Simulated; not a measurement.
# LiAlH4: the cost of one run

Computed with an electronic-structure code (DFT PBE, scalar-relativistic, plane waves, PAW, unless a step's input says otherwise).

### 1 The system as given

The structure is hexagonal, space group P6/mmm (No. 191). The conventional cell has a = 4.927 Å, b = 4.927 Å, c = 5.649 Å, α = 90.00°, β = 90.00°, γ = 120.00°. Around Li (site symmetry 6/mmm) lie 2 Al at 2.82 Å and 12 H at 2.90 Å. Al (site symmetry 6/mmm) is surrounded by 2 Li at 2.82 Å. H (site symmetry 3m) is surrounded by 1 H at 1.09 Å.

Structure file:

```cif
data_structure
_symmetry_space_group_name_H-M 'P6/mmm'
_symmetry_Int_Tables_number 191
_cell_length_a 4.9270
_cell_length_b 4.9270
_cell_length_c 5.6490
_cell_angle_alpha 90.000
_cell_angle_beta 90.000
_cell_angle_gamma 120.000
_cell_volume 118.76
loop_
_atom_site_label
_atom_site_type_symbol
_atom_site_symmetry_multiplicity
_atom_site_Wyckoff_symbol
_atom_site_fract_x
_atom_site_fract_y
_atom_site_fract_z
_atom_site_occupancy
Li1 Li 1 b 0.00000 0.00000 0.50000 1
Al1 Al 1 a 0.00000 0.00000 0.00000 1
H1 H 4 h 0.33333 0.66667 0.40366 1
```

The cell is invented: random cell by space group and Wyckoff sites (P6/mmm, No. 191). The dimensions are guesses.

### 2 The guess as it stands, on a coarse mesh

File input.yaml:

```yaml
crystal:
  lattice:
    - [4.92702018, 0.0, 0.0]
    - [-2.46351009, 4.26692464, 0.0]
    - [0.0, 0.0, 5.64903795]
  atoms:
    - { symbol: Li, position: [0.0, 0.0, 0.5] }
    - { symbol: Al, position: [0.0, 0.0, 0.0] }
    - { symbol: H, position: [0.33333333, 0.66666667, 0.40365529] }
    - { symbol: H, position: [0.66666667, 0.33333333, 0.40365529] }
    - { symbol: H, position: [0.66666667, 0.33333333, 0.59634471] }
    - { symbol: H, position: [0.33333333, 0.66666667, 0.59634471] }
basis:
  ecutwfc: 420
kpoints:
  mp_grid: { grid: [6, 6, 4] }
hamiltonian:
  xc: pbe
scf:
  occupations: { method: gaussian, width: 0.1 }
  lower_state_search: "off"
output:
  forces: true
  stress: true
  eigenvalues: true
```

The run is started by

```bash
dft run input.yaml --threads 1 --pin off --max-ram 2048MiB --backend cpu --events-out ev --progress --plain --runs-dir out
```

**Question.** How long does this run take on 1 thread of Arm Neoverse N1, shared host, and how much memory does it need?

About 3 s, with a peak of 0.33 GiB.
